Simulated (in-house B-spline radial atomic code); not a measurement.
**Bk⁺: excited configurations**

Aim: the energies of several excited configurations of Bk⁺ above a reference configuration, each from its own self-consistent run.

The numbers are computed with in-house B-spline radial atomic code version 1 (scalar-relativistic (spin-free one-electron X2C) PBE0, spin-polarised, spherical density, exact exchange averaged over the configuration, Fermi nucleus, basis-set limit), except any that are marked as measured or tabulated.

## (1) Starting point

- element: berkelium (Z = 97)
- charge: +1
- electrons: 96
- configuration: [Rn] 5f9 7s1
- Hamiltonian: scalar-relativistic (X2C)
- nucleus: Fermi, rms radius 5.815 fm

Outer shells as boxes (Hund's rule):

[Rn] 5f9 7s1
```
[Rn] core
5f [↑↓][↑↓][↑ ][↑ ][↑ ][↑ ][↑ ]
7s [↑ ]
```

Where spins are not typed, each open shell is filled with up spins first.

## (2) The reference configuration

The run's settings:

```ini
Z = 97
electrons = 96.0
configuration = [Rn] 5f9 7s1
hamiltonian = x2c
method = pbe0
spin_polarised = True
nucleus = fermi
rms_radius = 5.815319278795736
mass_number = 247
atomic_mass = 247.070305889
speed_of_light = 137.035999084
exact_exchange = averaged over the configuration
```

Started as:

```console
$ python run_scf.py task.json out
```

The settings of every run stand in task.json; they run in order.

From the run's result record (rounded, not every field):

```text
{
  "status": "converged",
  "scf [iteration, energy, orbital gradient]": [
    [1, -32059.9175789, 1.78],
    [2, -32073.7125771, 0.757],
    [3, -32086.7261203, 0.163],
    [4, -32087.5812484, 0.0612],
    [5, -32087.690178, 0.0326],
    [6, -32087.7115906, 0.00716],
    [7, -32087.7116823, 0.0051],
    [8, -32087.7129706, 0.00115],
    [9, -32087.7130198, 8.17e-05],
    [10, -32087.71302, 4.25e-06],
    [11, -32087.71302, 5.77e-07]
  ],
  "energy [hartree]": {"total": -32087.71302, "kinetic": 40523.0290048, "nuclear": -83983.3947579, "coulomb": 11909.6465077, "exact_exchange": -131.891016809, "xc": -405.102757831},
  "orbitals [hartree, bohr; first row names the columns]": [
    ["name", "occ", "eps", "<r>", "<r^2>", "<1/r>", "r_max"],
    ["1s up", 1.0, -4838.9667, 0.011622, 0.00019744, 159.11, 0.0062524],
    ["1s down", 1.0, -4838.9661, 0.011622, 0.00019744, 159.11, 0.0062524],
    ["2s up", 1.0, -925.04217, 0.051745, 0.00325, 38.412, 0.04419],
    ["2s down", 1.0, -925.04111, 0.051745, 0.00325, 38.412, 0.04419],
    ["2p up", 3.0, -761.20509, 0.049057, 0.0029716, 26.643, 0.037603],
    ["2p down", 3.0, -761.20424, 0.049057, 0.0029716, 26.643, 0.037603],
    ["3s up", 1.0, -238.54108, 0.13569, 0.021247, 13.408, 0.12636],
    ["3s down", 1.0, -238.51379, 0.13569, 0.021245, 13.409, 0.12635],
    ["3p up", 3.0, -193.287, 0.14053, 0.02305, 10.351, 0.12959],
    ["3p down", 3.0, -193.25738, 0.14053, 0.023047, 10.352, 0.12958],
    ["3d up", 5.0, -153.89946, 0.1294, 0.019576, 9.2555, 0.10666],
    ["3d down", 5.0, -153.87233, 0.12939, 0.019572, 9.2563, 0.10666],
    ["4s up", 1.0, -63.230387, 0.29364, 0.097496, 5.6129, 0.28089],
    ["4s down", 1.0, -63.213237, 0.29367, 0.097508, 5.6116, 0.28091],
    ["4p up", 3.0, -48.326686, 0.31682, 0.11415, 4.5621, 0.30098],
    ["4p down", 3.0, -48.312271, 0.31682, 0.11414, 4.5615, 0.30101],
    ["4d up", 5.0, -33.44266, 0.32962, 0.12503, 4.0351, 0.30508],
    ["4d down", 5.0, -33.426294, 0.32957, 0.12498, 4.035, 0.30511],
    ["5s up", 1.0, -14.688543, 0.60394, 0.40784, 2.4714, 0.57657],
    ["5s down", 1.0, -14.60023, 0.60256, 0.40597, 2.4793, 0.57583],
    ["5p up", 3.0, -9.9263726, 0.67874, 0.51718, 2.0372, 0.63966],
    ["5p down", 3.0, -9.8093486, 0.67671, 0.51412, 2.0451, 0.63843],
    ["4f up", 7.0, -18.563747, 0.32155, 0.12036, 3.676, 0.2622],
    ["4f down", 7.0, -18.531538, 0.32159, 0.12036, 3.675, 0.26234],
    ["5d up", 5.0, -4.9254628, 0.79291, 0.71426, 1.6796, 0.71987],
    ["5d down", 5.0, -4.7666779, 0.79014, 0.70952, 1.6871, 0.71768],
    ["6s up", 1.0, -2.3800726, 1.3345, 1.9925, 1.0195, 1.2174],
    ["6s down", 1.0, -2.2636447, 1.3467, 2.0299, 1.0069, 1.2223],
    ["6p up", 3.0, -1.2245858, 1.6652, 3.131, 0.78078, 1.4613],
    ["6p down", 3.0, -1.1372712, 1.687, 3.2127, 0.76722, 1.4743],
    ["5f up", 7.0, -0.48133942, 1.2148, 1.8321, 1.1069, 0.89846],
    ["5f down", 2.0, -0.36363836, 1.2586, 2.0066, 1.0838, 0.89873],
    ["7s up", 1.0, -0.37186636, 3.6372, 14.838, 0.34472, 3.1794]
  ],
  "sum_r [bohr^k]": {"-1": 917.749, "1": 53.69985, "2": 69.97161}
}
```

Wall time 0.98 s (1 thread, shared host).

## (3) Configuration [Xe] 4f14 5d10 5f9 6s2 6p5 7s1 8p1

Changes to the settings of step 2:

```diff
@@ -2,3 +2,3 @@
 electrons = 96.0
-configuration = [Rn] 5f9 7s1
+configuration = [Xe] 4f14 5d10 5f9 6s2 6p5 7s1 8p1
 hamiltonian = x2c
```

Results of the run:

```text
{
  "status": "converged",
  "iterations": 12,
  "energy [hartree]": {"total": -32086.6129393, "kinetic": 40521.7454438, "nuclear": -83951.7682725, "coulomb": 11880.0192411, "exact_exchange": -131.739225872, "xc": -404.870125923},
  "orbitals [hartree, bohr; first row names the columns]": [
    ["name", "occ", "eps", "<r>"],
    ["1s up", 1.0, -4839.2941, 0.011622],
    ["1s down", 1.0, -4839.291, 0.011622],
    ["2s up", 1.0, -925.36027, 0.051745],
    ["2s down", 1.0, -925.35797, 0.051744],
    ["2p up", 3.0, -761.52403, 0.049057],
    ["2p down", 3.0, -761.52114, 0.049057],
    ["3s up", 1.0, -238.85226, 0.13569],
    ["3s down", 1.0, -238.82281, 0.13569],
    ["3p up", 3.0, -193.59828, 0.14053],
    ["3p down", 3.0, -193.56615, 0.14053],
    ["3d up", 5.0, -154.21072, 0.1294],
    ["3d down", 5.0, -154.18178, 0.12939],
    ["4s up", 1.0, -63.542119, 0.29364],
    ["4s down", 1.0, -63.521688, 0.29367],
    ["4p up", 3.0, -48.638455, 0.31682],
    ["4p down", 3.0, -48.620654, 0.31682],
    ["4d up", 5.0, -33.754281, 0.32962],
    ["4d down", 5.0, -33.735193, 0.32957],
    ["5s up", 1.0, -15.002565, 0.604],
    ["5s down", 1.0, -14.905657, 0.60268],
    ["5p up", 3.0, -10.241677, 0.67894],
    ["5p down", 3.0, -10.116121, 0.67701],
    ["4f up", 7.0, -18.874966, 0.32156],
    ["4f down", 7.0, -18.840093, 0.32159],
    ["5d up", 5.0, -5.2440392, 0.79341],
    ["5d down", 5.0, -5.0754401, 0.78962],
    ["5f up", 7.0, -0.79639204, 1.1818],
    ["5f down", 2.0, -0.65716828, 1.2038],
    ["6s up", 1.0, -2.7021161, 1.3266],
    ["6s down", 1.0, -2.5316012, 1.3352],
    ["6p up", 3.0, -1.5259367, 1.6319],
    ["6p down", 2.0, -1.3973539, 1.6545],
    ["7s up", 1.0, -0.53840381, 3.2584],
    ["8p up", 1.0, -0.14296714, 9.0427]
  ],
  "sum_r [bohr^k]": {"-1": 917.4239, "1": 60.15273, "2": 151.6628},
  "energy_minus_base [hartree]": 1.10008069
}
```

Run time: 0.98 s. Hardware: 1 thread, shared host.

energy_minus_base is the energy less that of the reference run.

## (4) [Rn] 5f9 6f1

Changes to the settings of step 3:

```diff
@@ -2,3 +2,3 @@
 electrons = 96.0
-configuration = [Xe] 4f14 5d10 5f9 6s2 6p5 7s1 8p1
+configuration = [Rn] 5f9 6f1
 hamiltonian = x2c
```

Results of the run:

```text
{
  "status": "converged",
  "iterations": 12,
  "energy [hartree]": {"total": -32087.3978309, "kinetic": 40522.468464, "nuclear": -83968.4596567, "coulomb": 11895.4731823, "exact_exchange": -131.860295016, "xc": -405.019525421},
  "orbitals [hartree, bohr; first row names the columns]": [
    ["name", "occ", "eps", "<r>"],
    ["1s up", 1.0, -4839.1172, 0.011622],
    ["1s down", 1.0, -4839.1173, 0.011622],
    ["2s up", 1.0, -925.1907, 0.051745],
    ["2s down", 1.0, -925.19004, 0.051745],
    ["2p up", 3.0, -761.35384, 0.049057],
    ["2p down", 3.0, -761.35316, 0.049057],
    ["3s up", 1.0, -238.68831, 0.13569],
    ["3s down", 1.0, -238.66122, 0.13569],
    ["3p up", 3.0, -193.43444, 0.14053],
    ["3p down", 3.0, -193.4048, 0.14053],
    ["3d up", 5.0, -154.04697, 0.1294],
    ["3d down", 5.0, -154.01979, 0.12939],
    ["4s up", 1.0, -63.377534, 0.29364],
    ["4s down", 1.0, -63.360874, 0.29367],
    ["4p up", 3.0, -48.474113, 0.31681],
    ["4p down", 3.0, -48.459951, 0.31682],
    ["4d up", 5.0, -33.590109, 0.32962],
    ["4d down", 5.0, -33.573957, 0.32957],
    ["5s up", 1.0, -14.835672, 0.60398],
    ["5s down", 1.0, -14.747839, 0.60257],
    ["5p up", 3.0, -10.074364, 0.67876],
    ["5p down", 3.0, -9.9571848, 0.67675],
    ["4f up", 7.0, -18.711211, 0.32155],
    ["4f down", 7.0, -18.679045, 0.3216],
    ["5d up", 5.0, -5.0741299, 0.79301],
    ["5d down", 5.0, -4.9151111, 0.79028],
    ["6s up", 1.0, -2.5286486, 1.3346],
    ["6s down", 1.0, -2.4155401, 1.3467],
    ["6p up", 3.0, -1.3709559, 1.652],
    ["6p down", 3.0, -1.2885881, 1.681],
    ["5f up", 7.0, -0.62997024, 1.2033],
    ["5f down", 2.0, -0.51344798, 1.248],
    ["6f up", 1.0, -0.10525577, 8.645]
  ],
  "sum_r [bohr^k]": {"-1": 917.5937, "1": 58.54982, "2": 136.885},
  "energy_minus_base [hartree]": 0.315189162
}
```

Run time: 0.89 s. Hardware: 1 thread, shared host.

## (5) [Rn] 5f8 6f1 7s1

Changes to the settings of step 4:

```diff
@@ -2,3 +2,3 @@
 electrons = 96.0
-configuration = [Rn] 5f9 6f1
+configuration = [Rn] 5f8 6f1 7s1
 hamiltonian = x2c
```

Results of the run:

```text
{
  "status": "converged",
  "iterations": 13,
  "energy [hartree]": {"total": -32087.3467104, "kinetic": 40523.2564898, "nuclear": -83947.1059846, "coulomb": 11873.1381365, "exact_exchange": -131.863107412, "xc": -404.772244679},
  "orbitals [hartree, bohr; first row names the columns]": [
    ["name", "occ", "eps", "<r>"],
    ["1s up", 1.0, -4839.3454, 0.011622],
    ["1s down", 1.0, -4839.3445, 0.011622],
    ["2s up", 1.0, -925.43131, 0.051745],
    ["2s down", 1.0, -925.42987, 0.051745],
    ["2p up", 3.0, -761.59363, 0.049057],
    ["2p down", 3.0, -761.59249, 0.049057],
    ["3s up", 1.0, -238.94357, 0.1357],
    ["3s down", 1.0, -238.90872, 0.13569],
    ["3p up", 3.0, -193.68971, 0.14054],
    ["3p down", 3.0, -193.65192, 0.14053],
    ["3d up", 5.0, -154.30136, 0.1294],
    ["3d down", 5.0, -154.26673, 0.12939],
    ["4s up", 1.0, -63.630886, 0.29363],
    ["4s down", 1.0, -63.60898, 0.29367],
    ["4p up", 3.0, -48.726451, 0.31681],
    ["4p down", 3.0, -48.708035, 0.31681],
    ["4d up", 5.0, -33.842528, 0.32963],
    ["4d down", 5.0, -33.821605, 0.32956],
    ["5s up", 1.0, -15.096751, 0.6039],
    ["5s down", 1.0, -14.98405, 0.60217],
    ["5p up", 3.0, -10.334283, 0.67846],
    ["5p down", 3.0, -10.185489, 0.67595],
    ["4f up", 7.0, -18.966273, 0.32154],
    ["4f down", 7.0, -18.925196, 0.32158],
    ["5d up", 5.0, -5.3293026, 0.79129],
    ["5d down", 5.0, -5.1287647, 0.78805],
    ["6s up", 1.0, -2.7301367, 1.3178],
    ["6s down", 1.0, -2.586083, 1.3323],
    ["6p up", 3.0, -1.5339952, 1.6182],
    ["6p down", 3.0, -1.4263335, 1.6421],
    ["5f up", 7.0, -0.84803561, 1.1536],
    ["5f down", 1.0, -0.69823715, 1.185],
    ["6f up", 1.0, -0.10664072, 8.1094],
    ["7s up", 1.0, -0.52679908, 3.2701]
  ],
  "sum_r [bohr^k]": {"-1": 917.3759, "1": 59.35233, "2": 135.5301},
  "energy_minus_base [hartree]": 0.366309593
}
```

Wall time 0.98 s (1 thread, shared host).

## (6) [Rn] 5f8 7s1 8s1

Changes to the settings of step 5:

```diff
@@ -2,3 +2,3 @@
 electrons = 96.0
-configuration = [Rn] 5f8 6f1 7s1
+configuration = [Rn] 5f8 7s1 8s1
 hamiltonian = x2c
```

Results of the run:

```text
{
  "status": "converged",
  "iterations": 12,
  "energy [hartree]": {"total": -32087.4306798, "kinetic": 40523.4083948, "nuclear": -83949.1357985, "coulomb": 11874.9686772, "exact_exchange": -131.881100273, "xc": -404.790853038},
  "orbitals [hartree, bohr; first row names the columns]": [
    ["name", "occ", "eps", "<r>"],
    ["1s up", 1.0, -4839.3254, 0.011622],
    ["1s down", 1.0, -4839.3244, 0.011622],
    ["2s up", 1.0, -925.41188, 0.051745],
    ["2s down", 1.0, -925.41033, 0.051745],
    ["2p up", 3.0, -761.57414, 0.049057],
    ["2p down", 3.0, -761.57295, 0.049057],
    ["3s up", 1.0, -238.92448, 0.1357],
    ["3s down", 1.0, -238.88957, 0.13569],
    ["3p up", 3.0, -193.67056, 0.14054],
    ["3p down", 3.0, -193.63277, 0.14053],
    ["3d up", 5.0, -154.2822, 0.1294],
    ["3d down", 5.0, -154.24758, 0.12939],
    ["4s up", 1.0, -63.611879, 0.29363],
    ["4s down", 1.0, -63.589821, 0.29367],
    ["4p up", 3.0, -48.707376, 0.31681],
    ["4p down", 3.0, -48.688874, 0.31681],
    ["4d up", 5.0, -33.82345, 0.32963],
    ["4d down", 5.0, -33.802454, 0.32956],
    ["5s up", 1.0, -15.077888, 0.60389],
    ["5s down", 1.0, -14.965021, 0.60217],
    ["5p up", 3.0, -10.315253, 0.67847],
    ["5p down", 3.0, -10.166461, 0.67595],
    ["4f up", 7.0, -18.947184, 0.32154],
    ["4f down", 7.0, -18.906084, 0.32158],
    ["5d up", 5.0, -5.3102302, 0.7913],
    ["5d down", 5.0, -5.1097001, 0.78804],
    ["6s up", 1.0, -2.7118735, 1.3179],
    ["6s down", 1.0, -2.5669479, 1.3325],
    ["6p up", 3.0, -1.5163251, 1.6198],
    ["6p down", 3.0, -1.4077631, 1.6431],
    ["5f up", 7.0, -0.82926909, 1.1546],
    ["5f down", 1.0, -0.67928049, 1.186],
    ["7s up", 1.0, -0.51374305, 3.2633],
    ["8s up", 1.0, -0.18871979, 7.2232]
  ],
  "sum_r [bohr^k]": {"-1": 917.3972, "1": 58.47569, "2": 119.3125},
  "energy_minus_base [hartree]": 0.282340235
}
```

It took 0.84 s on 1 thread, shared host.

## (7) [Rn] 5f8 7s1 8d1

Changes to the settings of step 6:

```diff
@@ -2,3 +2,3 @@
 electrons = 96.0
-configuration = [Rn] 5f8 7s1 8s1
+configuration = [Rn] 5f8 7s1 8d1
 hamiltonian = x2c
```

Results of the run:

```text
{
  "status": "converged",
  "iterations": 12,
  "energy [hartree]": {"total": -32087.3207065, "kinetic": 40523.2344216, "nuclear": -83943.0482467, "coulomb": 11869.1187061, "exact_exchange": -131.863845612, "xc": -404.761741898},
  "orbitals [hartree, bohr; first row names the columns]": [
    ["name", "occ", "eps", "<r>"],
    ["1s up", 1.0, -4839.3872, 0.011622],
    ["1s down", 1.0, -4839.3864, 0.011622],
    ["2s up", 1.0, -925.47324, 0.051745],
    ["2s down", 1.0, -925.47175, 0.051745],
    ["2p up", 3.0, -761.63555, 0.049057],
    ["2p down", 3.0, -761.63436, 0.049057],
    ["3s up", 1.0, -238.98569, 0.1357],
    ["3s down", 1.0, -238.95086, 0.13569],
    ["3p up", 3.0, -193.73183, 0.14054],
    ["3p down", 3.0, -193.69406, 0.14053],
    ["3d up", 5.0, -154.34348, 0.1294],
    ["3d down", 5.0, -154.30884, 0.12939],
    ["4s up", 1.0, -63.673059, 0.29363],
    ["4s down", 1.0, -63.651124, 0.29367],
    ["4p up", 3.0, -48.768621, 0.31681],
    ["4p down", 3.0, -48.750177, 0.31681],
    ["4d up", 5.0, -33.884709, 0.32963],
    ["4d down", 5.0, -33.863747, 0.32956],
    ["5s up", 1.0, -15.138972, 0.6039],
    ["5s down", 1.0, -15.026239, 0.60217],
    ["5p up", 3.0, -10.376455, 0.67846],
    ["5p down", 3.0, -10.227675, 0.67595],
    ["4f up", 7.0, -19.008443, 0.32154],
    ["4f down", 7.0, -18.967365, 0.32158],
    ["5d up", 5.0, -5.3713971, 0.79129],
    ["5d down", 5.0, -5.1709059, 0.78804],
    ["6s up", 1.0, -2.7725371, 1.318],
    ["6s down", 1.0, -2.6280071, 1.3324],
    ["6p up", 3.0, -1.5769246, 1.6185],
    ["6p down", 3.0, -1.4685567, 1.6425],
    ["5f up", 7.0, -0.89024949, 1.154],
    ["5f down", 1.0, -0.74033711, 1.1853],
    ["7s up", 1.0, -0.56869778, 3.2535],
    ["8d up", 1.0, -0.093023069, 12.945]
  ],
  "sum_r [bohr^k]": {"-1": 917.3341, "1": 64.1768, "2": 248.8155},
  "energy_minus_base [hartree]": 0.392313481
}
```

Wall time 0.91 s (1 thread, shared host).

## (8) [Xe] 4f14 5d9 5f9 6s2 6p6 6f1 7s1

Changes to the settings of step 7:

```diff
@@ -2,3 +2,3 @@
 electrons = 96.0
-configuration = [Rn] 5f8 7s1 8d1
+configuration = [Xe] 4f14 5d9 5f9 6s2 6p6 6f1 7s1
 hamiltonian = x2c
```

Results of the run:

```text
{
  "status": "converged",
  "iterations": 14,
  "energy [hartree]": {"total": -32082.9376694, "kinetic": 40518.757907, "nuclear": -83926.7666205, "coulomb": 11861.1826447, "exact_exchange": -131.538862331, "xc": -404.572738235},
  "orbitals [hartree, bohr; first row names the columns]": [
    ["name", "occ", "eps", "<r>"],
    ["1s up", 1.0, -4839.5594, 0.011622],
    ["1s down", 1.0, -4839.5583, 0.011622],
    ["2s up", 1.0, -925.64138, 0.051744],
    ["2s down", 1.0, -925.62861, 0.051744],
    ["2p up", 3.0, -761.80488, 0.049056],
    ["2p down", 3.0, -761.79289, 0.049056],
    ["3s up", 1.0, -239.10304, 0.13569],
    ["3s down", 1.0, -239.06725, 0.13568],
    ["3p up", 3.0, -193.84882, 0.14053],
    ["3p down", 3.0, -193.80986, 0.14052],
    ["3d up", 5.0, -154.46679, 0.12939],
    ["3d down", 5.0, -154.42637, 0.12938],
    ["4s up", 1.0, -63.781851, 0.29361],
    ["4s down", 1.0, -63.75072, 0.29365],
    ["4p up", 3.0, -48.876114, 0.31678],
    ["4p down", 3.0, -48.848898, 0.31678],
    ["4d up", 5.0, -33.99208, 0.32957],
    ["4d down", 5.0, -33.959136, 0.32959],
    ["5s up", 1.0, -15.220645, 0.60315],
    ["5s down", 1.0, -15.068243, 0.60131],
    ["5p up", 3.0, -10.445421, 0.67698],
    ["5p down", 3.0, -10.250057, 0.67479],
    ["4f up", 7.0, -19.112029, 0.32145],
    ["4f down", 7.0, -19.064467, 0.32141],
    ["5d up", 5.0, -5.4205753, 0.78766],
    ["5d down", 4.0, -5.2021036, 0.78594],
    ["5f up", 7.0, -0.89582035, 1.1305],
    ["5f down", 2.0, -0.73353976, 1.1691],
    ["6s up", 1.0, -2.751139, 1.3112],
    ["6s down", 1.0, -2.6170663, 1.327],
    ["6p up", 3.0, -1.5420899, 1.6099],
    ["6p down", 3.0, -1.4469865, 1.6325],
    ["6f up", 1.0, -0.10667627, 8.0957],
    ["7s up", 1.0, -0.52738918, 3.2652]
  ],
  "sum_r [bohr^k]": {"-1": 917.1672, "1": 59.43297, "2": 135.3983},
  "energy_minus_base [hartree]": 4.77535067
}
```

Run time: 1.1 s. Hardware: 1 thread, shared host.

## (9) All configurations in order

| net move | configuration | 2|M_S|+1 | energy above the reference (eV) | largest <r> (bohr) |
| --- | --- | --- | --- | --- |
| 5f → 8s | [Rn] 5f8 7s1 8s1 | 9 | 7.683 | 7.22 |
| 7s → 6f | [Rn] 5f9 6f1 | 7 | 8.577 | 8.64 |
| 5f → 6f | [Rn] 5f8 6f1 7s1 | 9 | 9.968 | 8.11 |
| 5f → 8d | [Rn] 5f8 7s1 8d1 | 9 | 10.675 | 12.9 |
| 6p → 8p | [Xe] 4f14 5d10 5f9 6s2 6p5 7s1 8p1 | 9 | 29.935 | 9.04 |
| 5d → 6f | [Xe] 4f14 5d9 5f9 6s2 6p6 6f1 7s1 | 9 | 129.94 | 8.10 |

What this shows: At the bottom stands 5f → 8s (7.683 eV), at the top 5d → 6f (129.94 eV). 2 of them lie more than 60 % above minus the reference's highest level (9.895 eV), in the range where a state can decay by emitting an electron. The reference has 2|M_S|+1 = 7; 5 of the configurations differ from it in spin. These are spherical averages at the typed spins, not spectroscopic levels.
